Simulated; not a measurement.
# SrClF: a F atom hops into a vacancy

All numbers below are computed with an electronic-structure code (DFT PBE, plane waves, PAW, scalar-relativistic, no spin polarisation).

### Step 1. The system as given

The cell holds 23 atoms (Cl8F7Sr8): a = 8.328 Å, b = 8.328 Å, c = 7.022 Å, α = 90.00°, β = 90.00°, γ = 90.00°.

The empty site lies at (7.28, 5.20, 0.03) Å, and F16 starts at (5.19, 3.14, -0.02) Å. All atoms were shaken by about 0.02 Å to break the symmetry.

Structure file:

```xyz
23
Lattice="8.3282 0.0000 0.0000 0.0000 8.3282 0.0000 0.0000 0.0000 7.0223" Properties=species:S:1:pos:R:3 pbc="T T T"
Sr    1.0425    1.0586    1.4313
Sr    3.1303    3.1424    5.6246
F     3.1071    1.0226    0.0249
F     1.0351    3.1098    0.0150
Cl    1.0251    1.0170    4.5289
Cl    3.1498    3.1517    2.5220
Sr    1.0323    5.2219    1.4263
Sr    3.1164    7.2926    5.6056
F     3.1072    5.1952    0.0118
F     1.0470    7.2830   -0.0137
Cl    1.0438    5.1871    4.5228
Cl    3.0866    7.2952    2.5291
Sr    5.1737    1.0771    1.3971
Sr    7.2431    3.1093    5.5857
F     7.2913    1.0870   -0.0211
F     5.1859    3.1401   -0.0181
Cl    5.2027    1.0260    4.4787
Cl    7.2662    3.1344    2.5108
Sr    5.2470    5.2275    1.4510
Sr    7.2875    7.2950    5.5954
F     5.2202    7.3104    0.0386
Cl    5.1983    5.1829    4.5094
Cl    7.2641    7.2975    2.4884
```

### Step 2. Relaxing the ends and the band

crystal.atoms is the first end and neb.final_atoms the second, which differs in F16 alone.

input.yaml reads:

```yaml
crystal:
  lattice:
    - [8.328182, 0.0, 0.0]
    - [0.0, 8.328182, 0.0]
    - [0.0, 0.0, 7.022305]
  atoms:
    - { symbol: Sr, position: [0.12517433, 0.12711646, 0.20382765] }
    - { symbol: Sr, position: [0.37587316, 0.37731677, 0.80095939] }
    - { symbol: F, position: [0.37308558, 0.12279298, 0.0035424] }
    - { symbol: F, position: [0.12428778, 0.37340989, 0.00213476] }
    - { symbol: Cl, position: [0.1230843, 0.12210993, 0.64493428] }
    - { symbol: Cl, position: [0.37821219, 0.37843881, 0.35913958] }
    - { symbol: Sr, position: [0.12395127, 0.62701738, 0.20311079] }
    - { symbol: Sr, position: [0.37420463, 0.87564971, 0.79826338] }
    - { symbol: F, position: [0.37309702, 0.6238152, 0.00168611] }
    - { symbol: F, position: [0.12571351, 0.87450327, -0.00194775] }
    - { symbol: Cl, position: [0.1253309, 0.62283803, 0.64406793] }
    - { symbol: Cl, position: [0.37062079, 0.87596721, 0.3601538] }
    - { symbol: Sr, position: [0.62122267, 0.12933384, 0.19894875] }
    - { symbol: Sr, position: [0.86971165, 0.37335009, 0.7954168] }
    - { symbol: F, position: [0.8754992, 0.13052146, -0.0030036] }
    - { symbol: F, position: [0.62268806, 0.37703991, -0.0025826] }
    - { symbol: Cl, position: [0.62471474, 0.12320162, 0.63778232] }
    - { symbol: Cl, position: [0.87247849, 0.37636528, 0.35755238] }
    - { symbol: Sr, position: [0.63003063, 0.62768201, 0.20663324] }
    - { symbol: Sr, position: [0.87503626, 0.87594619, 0.79679826] }
    - { symbol: F, position: [0.62681565, 0.87778497, 0.00549425] }
    - { symbol: Cl, position: [0.62418076, 0.6223293, 0.64215776] }
    - { symbol: Cl, position: [0.87222635, 0.87624035, 0.35436211] }
kpoints:
  mp_grid: { grid: [2, 2, 2] }
magnetization:
  spin_polarized: false
scf:
  occupations: { method: gaussian, width: 0.1 }
hamiltonian:
  pseudopotentials: { kind: paw }
  xc: pbe
basis:
  ecutwfc: 420
neb:
  images: 3
  relax_end_points: true
  climbing: true
  f_tol: 0.1
  max_iterations: 40
  order_check: false
  final_atoms:
    - { symbol: Sr, position: [0.12517433, 0.12711646, 0.20382765] }
    - { symbol: Sr, position: [0.37587316, 0.37731677, 0.80095939] }
    - { symbol: F, position: [0.37308558, 0.12279298, 0.0035424] }
    - { symbol: F, position: [0.12428778, 0.37340989, 0.00213476] }
    - { symbol: Cl, position: [0.1230843, 0.12210993, 0.64493428] }
    - { symbol: Cl, position: [0.37821219, 0.37843881, 0.35913958] }
    - { symbol: Sr, position: [0.12395127, 0.62701738, 0.20311079] }
    - { symbol: Sr, position: [0.37420463, 0.87564971, 0.79826338] }
    - { symbol: F, position: [0.37309702, 0.6238152, 0.00168611] }
    - { symbol: F, position: [0.12571351, 0.87450327, -0.00194775] }
    - { symbol: Cl, position: [0.1253309, 0.62283803, 0.64406793] }
    - { symbol: Cl, position: [0.37062079, 0.87596721, 0.3601538] }
    - { symbol: Sr, position: [0.62122267, 0.12933384, 0.19894875] }
    - { symbol: Sr, position: [0.86971165, 0.37335009, 0.7954168] }
    - { symbol: F, position: [0.8754992, 0.13052146, -0.0030036] }
    - { symbol: F, position: [0.87451113, 0.62389757, 0.00444679] }
    - { symbol: Cl, position: [0.62471474, 0.12320162, 0.63778232] }
    - { symbol: Cl, position: [0.87247849, 0.37636528, 0.35755238] }
    - { symbol: Sr, position: [0.63003063, 0.62768201, 0.20663324] }
    - { symbol: Sr, position: [0.87503626, 0.87594619, 0.79679826] }
    - { symbol: F, position: [0.62681565, 0.87778497, 0.00549425] }
    - { symbol: Cl, position: [0.62418076, 0.6223293, 0.64215776] }
    - { symbol: Cl, position: [0.87222635, 0.87624035, 0.35436211] }
```

Command:

```
$ dft run input.yaml --threads 4 --pin off --max-ram 8192MiB --backend cpu --events-out ev --progress --plain --runs-dir out
```

What time and memory should one allow on 4 threads of Arm Neoverse V2, shared host?

About 2.9 min, with a peak of 2.1 GiB.
